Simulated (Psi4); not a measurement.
# ZrCl4 (zirconium tetrachloride): DSD-PBEP86/def2-SVP (core potential, density fitting for correlation)

What is the energy change on altering one bond length of ZrCl4 (zirconium tetrachloride) at DSD-PBEP86/def2-SVP (core potential, density fitting for correlation)? 

Program for the calculation: Psi4 1.11.

12 further runs of the same task are left out: 11 that didn't finish, 1 set aside as unsound or not needed.

## 1. The molecule

The species is ZrCl4 (5 atoms), meant as a singlet with charge 0. As SMILES, `Cl[Zr](Cl)(Cl)Cl`. Geometry: relaxed at PBE0-D4/def2-TZVP.

Bond lengths: Cl1–Zr2 2.316 Å, Zr2–Cl3 2.316 Å, Zr2–Cl4 2.316 Å, Zr2–Cl5 2.316 Å. Angles: Cl1–Zr2–Cl3 109.5°, Cl1–Zr2–Cl4 109.5°, Cl1–Zr2–Cl5 109.5°, Cl3–Zr2–Cl4 109.5°, Cl3–Zr2–Cl5 109.5°, Cl4–Zr2–Cl5 109.5°.

## 2. A single-point energy at DSD-PBEP86/def2-SVP (core potential, density fitting for correlation)

input.inp

```
memory 2.2 GB

molecule m {
  Cl    -0.109970    -0.230800     2.301810
  Zr     0.000020     0.000000    -0.000020
  Cl     1.545400    -1.499220    -0.853260
  Cl    -2.081750    -0.430080    -0.919260
  Cl     0.646280     2.160110    -0.529270
  units angstrom
  symmetry c1
}

set {
  puream true
  e_convergence 1e-09
  d_convergence 1e-08
  scf_type pk
  dft_radial_points 99
  dft_spherical_points 590
  num_frozen_docc 20
}

result, w = energy('dsd-pbep86/def2-SVP', return_wfn=True)
```

Command:

```sh
$ psi4 -i input.inp -o input.out -n 1
```

input.out:

```text
[...]
    !!!  WARNING: ECP capability is in beta. Please check occupations closely.  !!!
[...]
  Running in c1 symmetry.
[...]
  Nuclear repulsion =  429.068127939897408
[...]
  Multiplicity = 1
[...]
  Nalpha       = 40
  Nbeta        = 40
[...]
    Number of basis functions: 103
[...]
   @RKS iter   1: -1885.52977018324873   -6.66283e-01   4.25130e-03 ADIIS/DIIS
[...]
   @RKS iter  12: -1885.66534902633020   -5.00222e-12   2.27724e-09 DIIS
[...]
    Orbital Energies [Eh]
    ---------------------
    Doubly Occupied:
       1A   -103.664113     2A   -103.664072     3A   -103.664070
       4A   -103.664069     5A    -10.201831     6A    -10.201823
       7A    -10.201821     8A    -10.201820     9A     -7.771964
      10A     -7.771948    11A     -7.771947    12A     -7.771945
      13A     -7.770042    14A     -7.770042    15A     -7.770031
      16A     -7.770030    17A     -7.770029    18A     -7.770019
      19A     -7.770019    20A     -7.770018    21A     -2.521262
      22A     -1.554194    23A     -1.554194    24A     -1.554193
      25A     -1.016722    26A     -1.003171    27A     -1.003169
      28A     -1.003168    29A     -0.506078    30A     -0.498939
      31A     -0.498937    32A     -0.498935    33A     -0.480990
      34A     -0.480990    35A     -0.460287    36A     -0.460285
[...]
  @RKS Final Energy: -1885.66534902633020
   => Energetics <=
    Nuclear Repulsion Energy =            429.0681279398974084
    One-Electron Energy =               -3474.3841080375773345
    Two-Electron Energy =                1193.4263035282049259
    DFT Exchange-Correlation Energy =     -33.7756724568551121
    Empirical Dispersion Energy =           0.0000000000000000
    VV10 Nonlocal Energy =                  0.0000000000000000
    Total Energy =                      -1885.6653490263302047
[...]
 Multipole Moments:
 ------------------------------------------------------------------------------------
     Multipole            Electronic (a.u.)      Nuclear  (a.u.)        Total (a.u.)
 ------------------------------------------------------------------------------------
 L = 1.  Multiply by 2.5417464519 to convert [e a0] to [Debye]
 Dipole X            :          0.0011115           -0.0010942            0.0000172
 Dipole Y            :         -0.0000944            0.0000912           -0.0000033
 Dipole Z            :         -0.0009599            0.0009118           -0.0000480
 Magnitude           :                                                    0.0000511
[...]
```

Wall time 15 s (1 thread of Intel Xeon Platinum 8259CL at 2.50GHz (Skylake/Cascade Lake), shared host); peak memory 0.97 GiB.

## 3. The distorted shape

job.dat

```
memory 2200 mb

molecule system {
  Cl     0.202322    -0.166283     2.439708
  Zr     0.312312     0.064517     0.137878
  Cl     1.857692    -1.434703    -0.715362
  Cl    -2.081750    -0.430080    -0.919260
  Cl     0.958572     2.224627    -0.391372
  symmetry c1
}

set {
  basis                def2-SVP
  reference            rks
  puream               true
  e_convergence        1e-09
  d_convergence        1e-08
  scf_type             pk
  dft_radial_points    99
  dft_spherical_points 590
  num_frozen_docc      20
}

energy('dsd-pbep86')
```

Command:

```sh
$ psi4 -n 1 job.dat job.out
```

job.out:

```text
[...]
    !!!  WARNING: ECP capability is in beta. Please check occupations closely.  !!!
[...]
  Running in c1 symmetry.
[...]
  Nuclear repulsion =  414.386544987626962
[...]
  Multiplicity = 1
[...]
  Nalpha       = 40
  Nbeta        = 40
[...]
    Number of basis functions: 103
[...]
   @RKS iter   1: -1885.48522305925189   -8.17190e-01   4.53399e-03 DIIS/ADIIS
[...]
   @RKS iter  12: -1885.64433940188928   -9.32232e-12   4.92733e-09 DIIS
[...]
    Orbital Energies [Eh]
    ---------------------
    Doubly Occupied:
       1A   -103.679157     2A   -103.679126     3A   -103.679125
       4A   -103.627905     5A    -10.216684     6A    -10.216678
       7A    -10.216677     8A    -10.160599     9A     -7.786803
      10A     -7.786791    11A     -7.786791    12A     -7.784883
      13A     -7.784881    14A     -7.784880    15A     -7.784806
      16A     -7.784805    17A     -7.784792    18A     -7.731320
      19A     -7.729065    20A     -7.729065    21A     -2.546289
      22A     -1.578300    23A     -1.578299    24A     -1.569253
      25A     -1.027026    26A     -1.016808    27A     -1.016806
      28A     -0.955070    29A     -0.517990    30A     -0.512029
      31A     -0.512027    32A     -0.487545    33A     -0.487542
      34A     -0.478008    35A     -0.461694    36A     -0.461693
[...]
  @RKS Final Energy: -1885.64433940188928
   => Energetics <=
    Nuclear Repulsion Energy =            414.3865449876269622
    One-Electron Energy =               -3444.8669507180457003
    Two-Electron Energy =                1178.5892698805071177
    DFT Exchange-Correlation Energy =     -33.7532035519776699
    Empirical Dispersion Energy =           0.0000000000000000
    VV10 Nonlocal Energy =                  0.0000000000000000
    Total Energy =                      -1885.6443394018892832
[...]
 Multipole Moments:
 ------------------------------------------------------------------------------------
     Multipole            Electronic (a.u.)      Nuclear  (a.u.)        Total (a.u.)
 ------------------------------------------------------------------------------------
 L = 1.  Multiply by 2.5417464519 to convert [e a0] to [Debye]
 Dipole X            :          3.5856926           -2.8487163            0.7369763
 Dipole Y            :          0.7404538           -0.5882045            0.1522493
 Dipole Z            :          1.5818824           -1.2565055            0.3253769
 Magnitude           :                                                    0.8198683
[...]
```

Run time: 14 s. Hardware: 1 thread of Intel Xeon Platinum 8259CL at 2.50GHz (Skylake/Cascade Lake), shared host; peak memory 0.96 GiB.

## 4. Summary of results

At DSD-PBEP86/def2-SVP (core potential, density fitting for correlation), 20 core orbitals frozen:

| quantity | value |
| --- | --- |
| first shape: total energy | -1886.07054 Eh |
| first shape: HOMO energy (SCF part's orbitals) | -11.88 eV |
| first shape: LUMO energy (SCF part's orbitals) | -0.51 eV |
| first shape: HOMO–LUMO gap (SCF part's orbitals) | 11.37 eV |
| distorted shape: total energy | -1886.04761 Eh |
| distorted shape: HOMO energy (SCF part's orbitals) | -10.99 eV |
| distorted shape: LUMO energy (SCF part's orbitals) | -1.12 eV |
| distorted shape: HOMO–LUMO gap (SCF part's orbitals) | 9.87 eV |
| energy change with the Zr2–Cl4 bond stretched from 2.316 to 2.663 Å | 0.624 eV |

With the Zr2–Cl4 bond stretched from 2.316 to 2.663 Å the energy rises by 0.62 eV (14.4 kcal/mol). The first shape isn't relaxed at this level, so the change isn't measured from a minimum.
